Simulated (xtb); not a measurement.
# GFN-FF run of C4H6OSe (SMILES C=C[Se]C1CO1)

What is the energy change on altering one bond length of C4H6OSe at GFN-FF? 

The results are computed with xtb 6.7.1.

9 further runs of the same task are left out: 9 set aside as unsound or not needed.

### 1 The molecule

The species is C4H6OSe (12 atoms), meant as a singlet with charge 0. As SMILES, `C=C[Se]C1CO1`. Geometry: a GFN2-xTB relaxation, a rough one for these elements and not checked as a minimum. This is one conformer, not always the lowest.

Bond lengths: C1–C2 1.322 Å, C2–Se3 1.906 Å, Se3–C4 1.951 Å, C4–C5 1.463 Å, C4–O6 1.376 Å, C5–O6 1.399 Å, C1–H7 1.077 Å, C1–H8 1.077 Å, C2–H9 1.081 Å, C4–H10 1.089 Å, C5–H11 1.084 Å, C5–H12 1.084 Å. Some angles: C1–C2–Se3 124.5°, C2–Se3–C4 94.8°, Se3–C4–C5 119.7°, Se3–C4–O6 116.3°, C5–C4–O6 58.9°, C4–C5–O6 57.4°, C4–O6–C5 63.6°, C1–C2–H9 122.4°, Se3–C2–H9 113.1°, C2–C1–H7 121.9°.

### 2 Energy and forces at GFN-FF

Input file xcontrol:

```
$chrg 0
$spin 0
$end
```

Input file struc.xyz:

```xyz
12

C     -1.16311000    -2.50592000     0.11363000
C     -0.41991000    -1.41256000     0.13796000
Se    -0.91150000     0.20772000     1.01384000
C      0.69910000     1.17441000     0.48596000
C      0.64899000     2.10176000    -0.64432000
O      0.68511000     2.53617000     0.68461000
H     -2.12489000    -2.55119000     0.59659000
H     -0.83124000    -3.39543000    -0.39450000
H      0.54621000    -1.35684000    -0.34475000
H      1.62207000     0.65451000     0.73670000
H     -0.29367000     2.24863000    -1.15981000
H      1.54285000     2.29873000    -1.22591000
```

Command:

```
$ xtb struc.xyz --grad --input xcontrol --gfnff | tee struc.out
```

The log of the run, cut to the lines that bear on the results:

```text
* xtb version 6.7.1
[...]
         ::                     SUMMARY                     ::
         :::::::::::::::::::::::::::::::::::::::::::::::::::::
         :: total energy              -1.906477118507 Eh    ::
         :: gradient norm              0.056944686185 Eh/a0 ::
         ::.................................................::
         :: bond energy               -2.000056791403 Eh    ::
         :: angle energy               0.049601170927 Eh    ::
         :: torsion energy             0.005978677519 Eh    ::
         :: repulsion energy           0.088579867860 Eh    ::
         :: electrostat energy        -0.044759080494 Eh    ::
         :: dispersion energy         -0.005922713053 Eh    ::
         :: HB energy                 -0.000001254362 Eh    ::
         :: XB energy                  0.000000000000 Eh    ::
         :: bonded atm energy          0.000103004499 Eh    ::
         :: external energy            0.000000000000 Eh    ::
         :: add. restraining           0.000000000000 Eh    ::
         :: total charge               0.000000000000 e     ::
[...]
molecular dipole:
                 x           y           z       tot (Debye)
 q only:       -0.039      -1.179      -0.736       3.534
           -------------------------------------------------
          | TOTAL ENERGY               -1.906477118507 Eh   |
          | GRADIENT NORM               0.056944686185 Eh/α |
           -------------------------------------------------
########################################################################
[WARNING] Runtime exception occurred
-1- gfnff_setup: Could not read topology file.
########################################################################
[...]
```

Standard error:

```text
normal termination of xtb
```

Wall time 0.013 s (1 thread of Arm Neoverse V2, shared host).

### 3 The distorted shape

Input file .CHRG:

```
0
```

Input file .UHF:

```
0
```

Input file struc.xyz:

```xyz
12

C     -1.01880600    -2.49912800     0.04116800
C     -0.27560600    -1.40576800     0.06549800
Se    -0.76719600     0.21451200     0.94137800
C      0.84340400     1.18120200     0.41349800
C      0.79329400     2.10855200    -0.71678200
O      0.82941400     2.54296200     0.61214800
H     -2.12489000    -2.55119000     0.59659000
H     -0.68693600    -3.38863800    -0.46696200
H      0.69051400    -1.35004800    -0.41721200
H      1.76637400     0.66130200     0.66423800
H     -0.14936600     2.25542200    -1.23227200
H      1.68715400     2.30552200    -1.29837200
```

Command:

```
$ xtb --gfnff --grad -- struc.xyz > struc.out 2> xtb.err
```

The log of the run, cut to the lines that bear on the results:

```text
* xtb version 6.7.1
[...]
         ::                     SUMMARY                     ::
         :::::::::::::::::::::::::::::::::::::::::::::::::::::
         :: total energy              -1.891051723518 Eh    ::
         :: gradient norm              0.137940499072 Eh/a0 ::
         ::.................................................::
         :: bond energy               -1.978397361278 Eh    ::
         :: angle energy               0.049559216116 Eh    ::
         :: torsion energy             0.005978526197 Eh    ::
         :: repulsion energy           0.082218608286 Eh    ::
         :: electrostat energy        -0.044622001358 Eh    ::
         :: dispersion energy         -0.005918099478 Eh    ::
         :: HB energy                 -0.000001253770 Eh    ::
         :: XB energy                  0.000000000000 Eh    ::
         :: bonded atm energy          0.000130641768 Eh    ::
         :: external energy            0.000000000000 Eh    ::
         :: add. restraining           0.000000000000 Eh    ::
         :: total charge              -0.000000000000 e     ::
[...]
molecular dipole:
                 x           y           z       tot (Debye)
 q only:       -0.044      -1.179      -0.733       3.530
           -------------------------------------------------
          | TOTAL ENERGY               -1.891051723518 Eh   |
          | GRADIENT NORM               0.137940499072 Eh/α |
           -------------------------------------------------
########################################################################
[WARNING] Runtime exception occurred
-1- gfnff_setup: Could not read topology file.
########################################################################
[...]
```

Standard error:

```text
normal termination of xtb
```

Run time: 0.013 s. Hardware: 1 thread of Arm Neoverse V2, shared host.

### 4 What came out

At GFN-FF:

| quantity | value |
| --- | --- |
| first shape: steric energy (arbitrary zero) | -1.90648 Eh |
| first shape: dipole moment (from atomic charges) | 3.53 D |
| first shape: dispersion energy | -15.55 kJ/mol |
| first shape: largest force on an atom | 2.207 eV/Å |
| distorted shape: steric energy (arbitrary zero) | -1.89105 Eh |
| distorted shape: dipole moment (from atomic charges) | 3.53 D |
| distorted shape: dispersion energy | -15.54 kJ/mol |
| distorted shape: largest force on an atom | 4.854 eV/Å |
| energy change with the C1–H7 bond stretched from 1.077 to 1.239 Å | 0.420 eV |

What this shows: With the C1–H7 bond stretched from 1.077 to 1.239 Å the energy rises by 0.42 eV (9.7 kcal/mol). The first shape isn't relaxed at this level, so the change isn't measured from a minimum. The largest force (first shape) is 2.21 eV/Å: the shape isn't a stationary point for this species at this level.
